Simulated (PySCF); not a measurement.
**Fr⁶⁸⁺: dipole response in even-tempered 17s13p7d4f3g**

Aim: the static polarisability and the C₆ coefficient of Fr⁶⁸⁺, method by method.

The numbers are computed with PySCF 2.14.0 (unrestricted determinants in a Gaussian basis, no spin-orbit coupling in the energies), except any that are marked as measured or tabulated.

**1. Starting point**

- Element: francium (Z = 87)
- Basis: an uncontracted even-tempered set (17 s from 21 bohr⁻², ratio 2.5; 13 p from 27 bohr⁻², ratio 2.5; 7 d from 27 bohr⁻², ratio 2.5; 4 f from 94 bohr⁻², ratio 2.7; 3 g from 140 bohr⁻², ratio 2.7)
- Hamiltonian: scalar relativity by spin-free X2C-1e
- State 1: Fr⁶⁸⁺: [Ar] 3d1, 2D determinant
- Methods: UHF, PBE0

Outer shells as boxes (Hund's rule):

Fr68+ [Ar] 3d1
```
[Ar] core
3d [↑ ][  ][  ][  ][  ]
```

The runs were made by one driver on top of PySCF. The scripts below give each run's settings (the driver also hands on starting orbitals that pick excited configurations), and the logs come from the driver's own runs. The driver starts from symmetry-adapted Hartree-Fock orbitals, holds the occupation by maximum overlap and uses a logarithmic radial grid for functionals, so a plain start would take other cycles.

The integrals over 146 functions and the set-up took 0.97 s of CPU time.

**2. Fr⁶⁸⁺**

#### UHF

input.py reads:

```python
from pyscf import gto, scf, dft, mp, cc
mol = gto.M(atom="Fr 0 0 0", charge=68, spin=1, symmetry="D2h",
            basis=gto.etbs([(0, 17, 21, 2.5), (1, 13, 27, 2.5), (2, 7, 27, 2.5), (3, 4, 94, 2.7), (4, 3, 140, 2.7)]),
            nucmod="G")
mf = scf.UHF(mol).sfx2c1e()
mf.irrep_nelec = {'Ag': (3, 3), 'B1g': (1, 0), 'B1u': (2, 2), 'B2u': (2, 2), 'B3u': (2, 2)}
mf.kernel()
```

The log of the run:

```text
damping factor = 0
level_shift factor = 0
DIIS = <class 'pyscf.scf.diis.CDIIS'>
diis_start_cycle = 1
diis_space = 10
diis_damp = 0
SCF conv_tol = 1e-09
SCF conv_tol_grad = None
number electrons alpha = 10  beta = 9
cycle= 1 E= -18993.2541372446  delta_E= -0.00843  |g|= 0.0519  |ddm|= 0.0105
cycle= 2 E= -18993.2541629252  delta_E= -2.57e-05  |g|= 0.00437  |ddm|= 0.000856
cycle= 3 E= -18993.2541631995  delta_E= -2.74e-07  |g|= 0.000193  |ddm|= 0.000101
cycle= 4 E= -18993.2541632  delta_E= -5.53e-10  |g|= 3.29e-06  |ddm|= 4.78e-06
converged SCF energy = -18993.2541632  <S^2> = 0.75007384  2S+1 = 2.0000738
```

CPU time 44 s on a shared host, the integrals not counted.

Orbital energies by shell (radii are means over both spins):

| shell | electrons | mean orbital energy (eV) | spread (eV) | rms radius (bohr) |
| --- | --- | --- | --- | --- |
| 1s α | 1 | -107243.6 | 0 | 0.0166 |
| 1s β | 1 | -107243.3 | 0 | 0.0166 |
| 2s α | 1 | -24136.3 | 0 | 0.0666 |
| 2s β | 1 | -24125.0 | 0 | 0.0666 |
| 2p α | 3 | -21350.7 | 2.857 | 0.0618 |
| 2p β | 3 | -21338.7 | 11.775 | 0.0618 |
| 3s α | 1 | -9408.6 | 0 | 0.162 |
| 3s β | 1 | -9395.1 | 0 | 0.162 |
| 3p α | 3 | -8582.7 | 5.712 | 0.164 |
| 3p β | 3 | -8566.5 | 14.062 | 0.164 |
| 3d α | 1 | -7929.6 | 0 | 0.146 |

⟨S²⟩ = 0.750, ⟨L²⟩ = 6.00.

The driver then solved the coupled dipole response at imaginary frequencies: mean α = 0.001595 bohr³ (xx, yy, zz: 0.001538, 0.001538, 0.001708), C₆ = 6.801e-05 au for a like pair.

Spin-orbit coupling, absent here, splits the open shell strongly.

#### PBE0

input.py differs from the last one in:

```diff
@@ -4,3 +4,3 @@
             nucmod="G")
-mf = scf.UHF(mol).sfx2c1e()
+mf = dft.UKS(mol, xc="PBE0").sfx2c1e()
 mf.irrep_nelec = {'Ag': (3, 3), 'B1g': (1, 0), 'B1u': (2, 2), 'B2u': (2, 2), 'B3u': (2, 2)}
```

The log of the run:

```text
damping factor = 0
level_shift factor = 0
DIIS = <class 'pyscf.scf.diis.CDIIS'>
diis_start_cycle = 1
diis_space = 10
diis_damp = 0
SCF conv_tol = 1e-09
SCF conv_tol_grad = None
number electrons alpha = 10  beta = 9
XC functionals = PBE0
    C. Adamo and V. Barone.,  J. Chem. Phys. 110, 6158 (1999)
    M. Ernzerhof and G. E. Scuseria.,  J. Chem. Phys. 110, 5029 (1999)
cycle= 1 E= -18995.964669458  delta_E= -0.0177  |g|= 0.0367  |ddm|= 0.0163
cycle= 2 E= -18995.9646731891  delta_E= -3.73e-06  |g|= 0.000855  |ddm|= 0.000353
cycle= 3 E= -18995.9646731939  delta_E= -4.8e-09  |g|= 4.02e-05  |ddm|= 1.29e-05
cycle= 4 E= -18995.9646731939  delta_E= -1.46e-11  |g|= 1.93e-06  |ddm|= 6.63e-07
converged SCF energy = -18995.9646731939  <S^2> = 0.75003309  2S+1 = 2.0000331
```

CPU time 52 s on a shared host, the integrals not counted.

The driver then solved the coupled dipole response at imaginary frequencies: mean α = 0.001590 bohr³ (xx, yy, zz: 0.001534, 0.001534, 0.001703), C₆ = 6.780e-05 au for a like pair.

Radial density 4πr²ρ of Fr⁶⁸⁺ at UHF, without picture-change correction:

| r (bohr) | density | spin density |
| --- | --- | --- |
| 0.000308 | 6.63 | 0.000 |
| 0.000518 | 12.7 | 0.000 |
| 0.000872 | 23.6 | 0.000 |
| 0.00147 | 42.1 | 0.000 |
| 0.00247 | 70.1 | -0.001 |
| 0.00415 | 104 | -0.001 |
| 0.00698 | 128 | -0.001 |
| 0.0117 | 122 | 0.003 |
| 0.0197 | 107 | 0.045 |
| 0.0332 | 143 | 0.434 |
| 0.0559 | 133 | 2.603 |
| 0.0940 | 65.1 | 7.328 |
| 0.158 | 69.6 | 5.824 |
| 0.266 | 7.84 | 0.539 |
| 0.447 | 0.0324 | 0.003 |

**3. The response side by side**

Fr⁶⁸⁺, in atomic units:

| method | mean α | C₆ (like pair) | S(−4) |
| --- | --- | --- | --- |
| UHF | 0.001595 | 6.801e-05 | 1.879e-06 |
| PBE0 | 0.001590 | 6.780e-05 | 1.866e-06 |

α(iu) at PBE0:

| u (hartree) | α(iu) (bohr³) |
| --- | --- |
| 0 | 0.001590 |
| 4.00 | 0.001561 |
| 8.00 | 0.001481 |
| 16.0 | 0.001236 |
| 24.0 | 0.0009881 |
| 32.0 | 0.0007914 |
| 40.0 | 0.0006481 |
| 60.0 | 0.0004395 |
| 80.0 | 0.0003348 |
| 120 | 0.0002296 |
| 200 | 0.0001361 |

**4. Summary of results**

| quantity | value |
| --- | --- |
| α of Fr⁶⁸⁺ | 0.001590 (PBE0) to 0.001595 (UHF) bohr³ |

A single London oscillator with the computed α and C₆ of Fr⁶⁸⁺ at UHF would have ω = 4 C₆ / (3 α²) = 35.6 hartree. All values hold for this basis alone; no basis-set limit was taken.
